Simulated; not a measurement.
# 6 H2O + 1 NH3 in a periodic box: molecular dynamics, part 2 of 3

The plan is to see how the packed molecules move, order and perhaps react. The start is relaxed first. Runs: 300 steps of 0.5 fs under a Langevin thermostat at 400 K; 400 steps of 0.5 fs under a Langevin thermostat at 400 K. The molecules were packed at random to 1.186 g/cm³.

DFT PBE, plane waves, PAW, scalar-relativistic, no spin polarisation. The steps go on from the part before.

### 5 The output, continued: dynamics from the start

Output, continued, cut to the lines that bear on the results:

```text
md step    13: t =     6.50 fs  T =   210.7 K  F+E_penalty+E_count = -4029.16233656 eV  E_kin = 0.599098 eV  (6 SCF iters)
[...]
md step    28: t =    14.00 fs  T =   239.2 K  F+E_penalty+E_count = -4028.94045251 eV  E_kin = 0.680105 eV  (6 SCF iters)
[...]
md step    43: t =    21.50 fs  T =   390.5 K  F+E_penalty+E_count = -4029.10712517 eV  E_kin = 1.110532 eV  (6 SCF iters)
[...]
  atom   3  H      0.38806804     0.75408021    -0.77576142
  atom   4  O     -0.07127192    -1.28922409    -3.92508960
  atom   5  H      1.48039126     0.33460422     1.13716647
  atom   6  H     -1.69898747     0.32253952     2.93380955
  atom   7  O      0.49390007     0.13718179     1.07346447
  atom   8  H     -0.52330175     0.14632982    -0.01579073
[...]
--- MD trajectory: 300 steps, t = 0.0 → 150.0 fs ---
  final state: T = 274.2 K   F+E_penalty+E_count = -4028.51024024 eV   E_kin = 0.779707 eV
```

Wall time 4.5 min (1 thread of Arm Neoverse V1, shared host); peak memory 0.3 GiB.

### 6 What the atoms did

One step in 22; energies are changes from step 0; msd is the mean square displacement from the start, the centre of mass held:

| time (fs) | T (K) | potential energy change (meV/atom) | msd H (Å²) | msd O (Å²) | msd N (Å²) |
| --- | --- | --- | --- | --- | --- |
| 0.0 | 382 | 0.0 | 0.000 | 0.000 | 0.000 |
| 11.0 | 257 | 26.3 | 0.031 | 0.005 | 0.008 |
| 22.0 | 353 | 29.0 | 0.070 | 0.011 | 0.032 |
| 33.0 | 318 | 33.8 | 0.117 | 0.020 | 0.052 |
| 44.0 | 337 | 42.2 | 0.199 | 0.032 | 0.062 |
| 55.0 | 340 | 31.3 | 0.257 | 0.045 | 0.065 |
| 66.0 | 308 | 36.0 | 0.307 | 0.056 | 0.061 |
| 77.0 | 330 | 35.7 | 0.321 | 0.069 | 0.053 |
| 88.0 | 353 | 35.1 | 0.305 | 0.084 | 0.026 |
| 99.0 | 414 | 30.2 | 0.274 | 0.101 | 0.023 |
| 110.0 | 413 | 27.4 | 0.275 | 0.111 | 0.016 |
| 121.0 | 358 | 34.4 | 0.302 | 0.115 | 0.016 |
| 132.0 | 351 | 37.4 | 0.351 | 0.126 | 0.026 |
| 143.0 | 331 | 46.5 | 0.385 | 0.124 | 0.028 |
| 150.0 | 274 | 55.5 | 0.399 | 0.120 | 0.033 |

time (fs), T (K) and a bar:
```
      0.0        382 ###########################
      6.5        211 
     13.0        229 ###
     19.5        396 #############################
     26.0        278 ###########
     32.5        339 ####################
     39.0        365 ########################
     45.5        271 ##########
     52.0        293 #############
     58.5        374 ##########################
     65.0        286 ############
     71.5        323 ##################
     78.5        307 ###############
     85.0        401 ##############################
     91.5        385 ###########################
     98.0        348 ######################
    104.5        383 ###########################
    111.0        400 ##############################
    117.5        289 ############
    124.0        341 #####################
    130.5        346 #####################
    137.0        368 #########################
    143.5        321 #################
    150.0        274 ##########
```

Pair distribution over the second half of the run:

| r (Å) | g H–H | g O–H | g O–O |
| --- | --- | --- | --- |
| 0.68 | 0.00 | 0.00 | 0.00 |
| 0.84 | 0.00 | 1.32 | 0.00 |
| 1.00 | 0.00 | 10.51 | 0.00 |
| 1.16 | 0.00 | 0.14 | 0.00 |
| 1.32 | 0.07 | 0.00 | 0.00 |
| 1.48 | 1.20 | 0.10 | 0.00 |
| 1.64 | 1.60 | 0.42 | 0.00 |
| 1.80 | 0.31 | 0.30 | 0.00 |
| 1.96 | 0.63 | 0.39 | 0.00 |
| 2.12 | 0.83 | 0.84 | 0.00 |
| 2.28 | 1.24 | 0.95 | 0.00 |
| 2.44 | 0.97 | 0.72 | 0.14 |
| 2.60 | 1.08 | 0.63 | 1.54 |

First peaks of g(r) (not always the tallest), and, where a minimum follows, the mean number of second-named atoms round a first-named one up to the next minimum:

| pair | peak (Å) | height | minimum (Å) | neighbours |
| --- | --- | --- | --- | --- |
| H–H | 1.56 | 2.0 | 1.80 | 1.3 |
| O–H | 1.00 | 10.5 | 1.24 | 2.0 |

Maxima of the velocity power spectrum (cm⁻¹, relative height; resolution about 440 cm⁻¹): 280 (100), 1610 (54), 3610 (47).

### 7 Positions and forces

Positions (Å) and forces (eV/Å):

```xyz
22
Lattice="5.596 0.000 0.000 0.000 5.596 0.000 0.000 0.000 5.596" Properties=species:S:1:pos:R:3:forces:R:3 pbc="T T T" time_fs=30.0 T=388 dE=0.5587
O     3.740    2.908    5.842   -0.945   -0.741    0.918
H     4.633    2.998    5.540    1.048    0.061   -0.494
H     3.594    1.952    5.959    0.055    0.055    0.206
O     1.374    1.030    0.775    0.962    0.780   -1.454
H     0.959    0.179    0.598   -0.464   -0.599    0.104
H     1.107    1.205    1.679   -0.520    0.241    1.257
O     0.562    4.205    1.476   -0.359   -0.476   -0.629
H     1.215    4.062    2.173    0.550    0.182    0.816
H     0.802    3.481    0.872   -0.112   -0.030   -0.096
O     4.747    5.111    4.554   -1.037   -0.393   -0.231
H     3.904    4.723    4.157    1.015    0.416    0.170
H     4.459    5.256    5.478    0.118    0.088    0.346
O     3.725    0.185    1.720   -1.050    2.485   -1.553
H     2.806    0.207    1.321    0.534    0.371    0.471
H     3.816   -0.669    2.052    0.460   -2.653    0.932
O     5.696    1.689    3.252    0.732    0.624   -0.034
H     4.912    1.837    2.727   -0.685    0.199   -0.694
H     5.372    0.995    3.848   -0.049   -0.852    0.411
N     2.070    3.767    3.932    0.904    0.633    0.292
H     1.779    4.543    4.541    0.016   -0.170   -0.193
H     1.238    3.254    3.752   -1.399   -0.697   -0.372
H     2.573    3.115    4.552    0.226    0.475   -0.169
22
Lattice="5.596 0.000 0.000 0.000 5.596 0.000 0.000 0.000 5.596" Properties=species:S:1:pos:R:3:forces:R:3 pbc="T T T" time_fs=60.0 T=391 dE=0.5592
O     3.969    2.898    5.958   -0.489   -0.679    0.388
H     4.699    2.281    5.736   -0.362    0.170    0.003
H     3.178    2.329    6.115    0.531   -0.089   -0.111
O     1.337    1.219    0.712    0.649   -1.537   -1.605
H     1.151    0.251    0.448    0.039    1.818    0.782
H     0.951    1.310    1.593   -0.641   -0.078    1.103
O     0.657    4.081    1.456   -1.756    1.423   -0.349
H     1.177    4.080    2.255    1.192   -0.494    0.760
H     1.003    3.539    0.759    0.677   -0.831   -0.217
O     4.794    5.161    4.471   -0.474    0.137   -0.480
H     3.984    5.047    3.916    0.595   -0.061    0.231
H     4.441    5.183    5.378    0.103    0.014    0.392
O     3.800    0.076    1.689   -1.174   -0.577    0.101
H     2.845    0.365    1.608    0.957   -0.394   -0.022
H     3.776   -0.904    1.861   -0.034    0.854   -0.344
O     5.640    1.724    3.214   -0.289    2.284   -2.040
H     4.985    2.183    2.569    1.225   -1.151    1.566
H     5.220    0.954    3.618   -0.588   -0.765    0.310
N     2.102    3.813    3.982    0.174    0.753    0.058
H     1.573    4.566    4.421   -0.229    0.287   -0.186
H     1.482    3.026    4.076   -0.584   -0.824   -0.262
H     2.851    3.627    4.647    0.477   -0.257   -0.076
22
Lattice="5.596 0.000 0.000 0.000 5.596 0.000 0.000 0.000 5.596" Properties=species:S:1:pos:R:3:forces:R:3 pbc="T T T" time_fs=90.0 T=341 dE=0.7516
O     4.067    2.728    6.012    0.212   -1.155   -0.391
H     4.927    2.374    5.674   -0.306    0.503    0.328
H     3.608    1.867    6.177   -0.144    0.613   -0.038
O     1.384    1.270    0.707   -0.513   -0.161    0.930
H     0.933    0.447    0.431    0.329    0.266   -0.063
H     0.934    1.389    1.631    0.352   -0.082   -0.830
O     0.715    4.127    1.439    0.755   -1.300   -0.282
H     1.251    4.167    2.248    0.130    1.026    1.155
H     1.142    3.256    1.225   -0.922    0.555   -0.838
O     5.086    5.369    4.415   -1.560   -1.275    0.139
H     4.238    5.092    3.959    0.837    0.404   -0.024
H     4.925    5.007    5.307    0.126    0.188    0.364
O     3.744   -0.108    1.727    0.582   -1.906    0.167
H     2.827   -0.047    1.452   -0.869    0.476   -0.139
H     3.845   -1.117    1.764    0.209    1.538   -0.157
O     5.678    1.754    3.018   -1.155    1.962   -0.554
H     4.811    2.264    2.908    1.622   -0.839   -0.174
H     5.429    1.004    3.586    0.013   -0.472    0.397
N     2.102    3.883    3.886    2.066    0.486    1.266
H     1.456    4.446    4.417   -0.373    0.958    0.126
H     1.597    3.042    3.957   -1.123   -2.124   -0.511
H     2.818    3.651    4.630   -0.266    0.339   -0.869
22
Lattice="5.596 0.000 0.000 0.000 5.596 0.000 0.000 0.000 5.596" Properties=species:S:1:pos:R:3:forces:R:3 pbc="T T T" time_fs=120.0 T=344 dE=0.7996
O     3.970    2.621    5.941   -0.785    0.389   -0.354
H     4.864    2.877    6.160    0.971    0.162    0.071
H     3.872    1.661    6.035   -0.064   -0.087    0.282
O     1.549    1.314    0.767    0.117    0.659    0.778
H     1.327    0.656    0.112   -0.538   -0.523   -0.090
H     0.949    1.260    1.594    0.495   -0.013   -0.909
O     0.706    4.147    1.405   -1.035    0.477   -0.499
H     1.102    4.274    2.293    0.539   -0.420   -0.290
H     1.257    3.547    0.883    0.480   -0.317    0.420
O     5.154    5.401    4.346    0.775   -0.001   -1.223
H     4.506    4.912    3.805   -0.310    0.146    0.130
H     4.792    5.614    5.197   -0.825   -0.248    1.196
O     3.697   -0.225    1.611   -0.214    0.191   -0.287
H     2.819    0.223    1.616    0.184    0.142   -0.081
H     3.459   -1.120    1.299    0.261   -0.060    0.227
O     5.826    1.942    2.931    2.483   -2.608    2.596
H     5.179    2.320    2.433   -3.176    1.997   -2.197
H     5.402    1.194    3.453    0.277    0.207   -0.144
N     2.111    3.865    3.801    2.154    1.060    2.374
H     1.656    4.455    4.525    0.336    0.127   -0.524
H     1.416    3.174    3.740   -1.280   -1.851   -0.406
H     2.860    3.387    4.401   -0.845    0.573   -1.070
22
Lattice="5.596 0.000 0.000 0.000 5.596 0.000 0.000 0.000 5.596" Properties=species:S:1:pos:R:3:forces:R:3 pbc="T T T" time_fs=150.0 T=274 dE=1.2216
O     3.969    2.731    5.932    0.747   -0.593    0.491
H     4.929    2.864    6.141   -0.865   -0.018   -0.010
H     3.649    1.908    6.392    0.388    0.754   -0.776
O     1.759    1.405    0.677   -0.071   -1.289   -3.925
H     1.118    1.057   -0.039    1.480    0.335    1.137
H     1.133    1.593    1.335   -1.699    0.323    2.934
O     0.573    4.162    1.269    0.494    0.137    1.073
H     1.035    4.207    2.161   -0.523    0.146   -0.016
H     1.227    3.568    0.902    0.742   -0.615   -1.001
O     5.165    5.356    4.265    0.019    0.404   -1.823
H     4.461    5.309    3.566    0.596    0.111    0.298
H     4.770    4.971    5.030   -0.633   -0.403    1.738
O     3.840   -0.248    1.472   -1.565    3.285   -0.500
H     2.868   -0.030    1.343    1.043   -0.021    0.105
H     3.830   -1.121    1.766    0.005   -2.816    0.499
O     5.836    1.916    2.915    0.317    0.615   -0.514
H     5.107    2.376    2.466   -0.004   -0.127    0.400
H     5.485    1.300    3.575   -0.449   -0.446    0.161
N     2.220    3.827    3.752    3.702    1.949   -1.611
H     1.996    4.687    4.258    0.239   -0.293    0.166
H     1.738    3.095    4.132   -1.905   -2.251    1.213
H     3.251    3.542    3.927   -2.058    0.814   -0.041
```

On run 1: Against a set 400 K the second half averages 354 K with a spread of 45 K (in equilibrium 22 atoms would scatter by about 70 K, over a far longer run). Over the second half H atoms stand 0.6 Å (root mean square) from where they began, and the farthest move is 1.1 Å.

### 8 Run 2

400 steps of 0.5 fs under a Langevin thermostat at 400 K, starting from the last frame of an earlier run, with new velocities.

input.yaml

```yaml
accuracy: low
crystal:
  lattice:
    - [5.595575, 0.0, 0.0]
    - [0.0, 5.595575, 0.0]
    - [0.0, 0.0, 5.595575]
  atoms:
    - { symbol: O, position: [0.7093501, 0.48814279, 1.06012833] }
    - { symbol: H, position: [0.88096472, 0.51181431, 1.09753862] }
    - { symbol: H, position: [0.65211731, 0.34095083, 1.14228761] }
    - { symbol: O, position: [0.31430833, 0.25102424, 0.12106257] }
    - { symbol: H, position: [0.19981655, 0.18895067, -0.00703208] }
    - { symbol: H, position: [0.20251685, 0.28477649, 0.2386599] }
    - { symbol: O, position: [0.10247267, 0.74378654, 0.22682377] }
    - { symbol: H, position: [0.18500492, 0.75187494, 0.38623475] }
    - { symbol: H, position: [0.21925079, 0.63767515, 0.16126084] }
    - { symbol: O, position: [0.9231214, 0.95723643, 0.76218172] }
    - { symbol: H, position: [0.79724754, 0.94878782, 0.63722064] }
    - { symbol: H, position: [0.85253308, 0.88846957, 0.89884587] }
    - { symbol: O, position: [0.68619439, -0.04439751, 0.26306917] }
    - { symbol: H, position: [0.51249167, -0.00541448, 0.24010281] }
    - { symbol: H, position: [0.68440725, -0.20024651, 0.31565627] }
    - { symbol: O, position: [1.04303917, 0.34242279, 0.52102677] }
    - { symbol: H, position: [0.91266776, 0.42458899, 0.44061045] }
    - { symbol: H, position: [0.9802534, 0.23236412, 0.638972] }
    - { symbol: "N", position: [0.39679865, 0.68403065, 0.67045458] }
    - { symbol: H, position: [0.35676377, 0.8376949, 0.7609536] }
    - { symbol: H, position: [0.31056478, 0.5531739, 0.73844391] }
    - { symbol: H, position: [0.58098466, 0.63293014, 0.70181892] }
basis:
  ecutwfc: 420.0
kpoints:
  mp_grid: { grid: [1, 1, 1] }
hamiltonian:
  xc: pbe
scf:
  occupations: { method: fermi_dirac, width: 0.02 }
  lower_state_search: "off"
md:
  timestep: 0.5
  n_steps: 400
  ensemble: nvt_langevin
  temperature: 400.0
  initial_velocities: maxwell_boltzmann
  seed: 104903
  friction: 0.02
```

Started as:

```
$ dft run input.yaml --threads 1 --pin off --max-ram 3072MiB --backend cpu --events-out ev --progress --plain --runs-dir out
```

What it wrote, cut to the lines that bear on the results:

```text
Warning: md: disabling space-group detection — thermal motion breaks the input geometry's symmetry, so no spatial operation reduces the k-mesh or symmetrises the density; time reversal is kept, so that k and −k are solved as one point where they differ and the mesh holds both, and exact [...]
Warning: RAYON_NUM_THREADS=1 ignored (pool sized by the plan → 1); use --threads N
[...]
[... 3 set-up lines as earlier in the session ...]
[...]
md step     0: t =     0.00 fs  T =   381.8 K  F+E_penalty+E_count = -4028.51023994 eV  E_kin = 1.085784 eV  (8 SCF iters)
[...]
md step     3: t =     1.50 fs  T =   503.3 K  F+E_penalty+E_count = -4028.86356729 eV  E_kin = 1.431125 eV  (8 SCF iters)
[...]
md step     6: t =     3.00 fs  T =   406.0 K  F+E_penalty+E_count = -4028.59101462 eV  E_kin = 1.154676 eV  (6 SCF iters)
[...]
md step     9: t =     4.50 fs  T =   456.2 K  F+E_penalty+E_count = -4028.68670782 eV  E_kin = 1.297242 eV  (6 SCF iters)
md step    10: t =     5.00 fs  T =   451.4 K  F+E_penalty+E_count = -4028.74346138 eV  E_kin = 1.283660 eV  (8 SCF iters)
md step    11: t =     5.50 fs  T =   437.0 K  F+E_penalty+E_count = -4028.79019025 eV  E_kin = 1.242797 eV  (6 SCF iters)
```

### 9 More of the same log: dynamics from the last frame of the run before

Output, continued, cut to the lines that bear on the results:

```text
md step    12: t =     6.00 fs  T =   450.0 K  F+E_penalty+E_count = -4028.82835442 eV  E_kin = 1.279617 eV  (6 SCF iters)
[...]
md step    27: t =    13.50 fs  T =   399.7 K  F+E_penalty+E_count = -4028.83641202 eV  E_kin = 1.136599 eV  (6 SCF iters)
[...]
md step    42: t =    21.00 fs  T =   396.4 K  F+E_penalty+E_count = -4028.89049343 eV  E_kin = 1.127127 eV  (6 SCF iters)
[...]
  atom   3  H      0.82525672    -0.95596871     1.20808009
  atom   4  O      1.03882360     0.44282339    -0.91151590
  atom   5  H     -0.39866562    -0.33437249     0.23010154
  atom   6  H     -0.94820799     0.12342006    -0.22848766
  atom   7  O     -0.40917989    -0.92709062    -0.65483419
  atom   8  H      0.07916434     0.53800209    -0.01204018
[...]
--- MD trajectory: 400 steps, t = 0.0 → 200.0 fs ---
  final state: T = 533.8 K   F+E_penalty+E_count = -4029.17805542 eV   E_kin = 1.518055 eV
```

Wall time 6 min (1 thread of Arm Neoverse V1, shared host); peak memory 0.3 GiB.

(Continued in part 3 of 3.)
